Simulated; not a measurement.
# HfTiB4: from a guess to a relaxed structure

The task: take a trial cell of HfTiB4 to zero force and stress.

Program: an electronic-structure code. Level of theory: DFT PBE, scalar-relativistic, plane waves, PAW. These are calculated values, not measurements.

2 further runs of the same task are left out: 1 that didn't finish, 1 set aside as unsound or not needed.

## Step 1: The structure to begin with

It takes space group P-6m2 (No. 187, hexagonal). Conventional cell: a = 4.711 Å, b = 4.711 Å, c = 4.134 Å, α = 90.00°, β = 90.00°, γ = 120.00°. Around Hf (site symmetry -6m2) lie 6 B at 2.39 Å. Ti (site symmetry -6m2) is surrounded by 9 B at 2.28 to 2.72 Å. Around B (site symmetry mm2) lie 2 B at 1.68 Å and 2 Ti at 2.28 Å and 2 Hf at 2.39 Å. B (site symmetry -6m2) is surrounded by 6 B at 2.71 Å and 3 Ti at 2.72 Å.

Structure file:

```cif
data_structure
_symmetry_space_group_name_H-M 'P-6m2'
_symmetry_Int_Tables_number 187
_cell_length_a 4.7110
_cell_length_b 4.7110
_cell_length_c 4.1342
_cell_angle_alpha 90.000
_cell_angle_beta 90.000
_cell_angle_gamma 120.000
_cell_volume 79.46
loop_
_atom_site_label
_atom_site_type_symbol
_atom_site_symmetry_multiplicity
_atom_site_Wyckoff_symbol
_atom_site_fract_x
_atom_site_fract_y
_atom_site_fract_z
_atom_site_occupancy
Hf1 Hf 1 f 0.66667 0.33333 0.50000 1
Ti1 Ti 1 c 0.33333 0.66667 0.00000 1
B1 B 3 k 0.21421 0.78579 0.50000 1
B2 B 1 a 0.00000 0.00000 0.00000 1
```

A structure generator made this guess: random cell by space group and Wyckoff sites (P-6m2, No. 187). Lengths come from tabulated atomic sizes and are only a guess.

## Step 2: Probe: one point on a coarse mesh

input.yaml

```yaml
crystal:
  lattice:
    - [4.71103482, 0.0, 0.0]
    - [-2.35551741, 4.07987583, 0.0]
    - [0.0, 0.0, 4.13417127]
  atoms:
    - { symbol: Hf, position: [0.66666667, 0.33333333, 0.5] }
    - { symbol: Ti, position: [0.33333333, 0.66666667, 0.0] }
    - { symbol: B, position: [0.21420974, 0.78579026, 0.5] }
    - { symbol: B, position: [0.21420974, 0.42841948, 0.5] }
    - { symbol: B, position: [0.57158052, 0.78579026, 0.5] }
    - { symbol: B, position: [0.0, 0.0, 0.0] }
basis:
  ecutwfc: 420
kpoints:
  mp_grid: { grid: [6, 6, 4] }
hamiltonian:
  xc: pbe
scf:
  occupations: { method: gaussian, width: 0.1 }
  lower_state_search: "off"
output:
  forces: true
  stress: true
  eigenvalues: true
```

Command:

```console
dft run input.yaml --threads 1 --pin off --max-ram 2560MiB --backend cpu --events-out ev --progress --plain --runs-dir out
```

The log of the run, shortened:

```text
[...]
SCF converged after 8 iterations
Free energy (F): -18841.521876 eV
[...]
E sigma→0 (E₀):  -18841.518074 eV
Entropy (-TS):   -0.007603 eV (-1.267 meV/atom)
Fermi energy:    11.291471 eV
[...]
--- Forces (eV/Å), atoms counted from 1 ---
  atom   1  Hf    -0.00000000    -0.00000000     0.00000000
  atom   2  Ti     0.00000000     0.00000000     0.00000000
  atom   3  B     -0.27227692     0.15719915     0.00000000
  atom   4  B     -0.00000000    -0.31439830     0.00000000
  atom   5  B      0.27227692     0.15719915     0.00000000
  atom   6  B      0.00000000    -0.00000000     0.00000000
[...]
--- Stress (GPa, compression-positive) ---
      -10.331715       0.000000       0.000000
        0.000000     -10.331715       0.000000
        0.000000       0.000000     -10.978713
  P = ⅓ Tr σ = -10.5474 GPa (-105.474 kbar)
--- Band table (eV; the first three rows and the last of 21) ---
[...]
```

Wall time 2.7 s (1 thread of Intel Xeon 6975P-C (Granite Rapids), shared host); peak memory 0.39 GiB.

Read-out: pressure -10.5 GPa, largest force 0.31 eV/Å, gap on this mesh none (metal). A guess like this is first relaxed loosely on the coarse mesh.

(Part 1 of 3 ends here.)
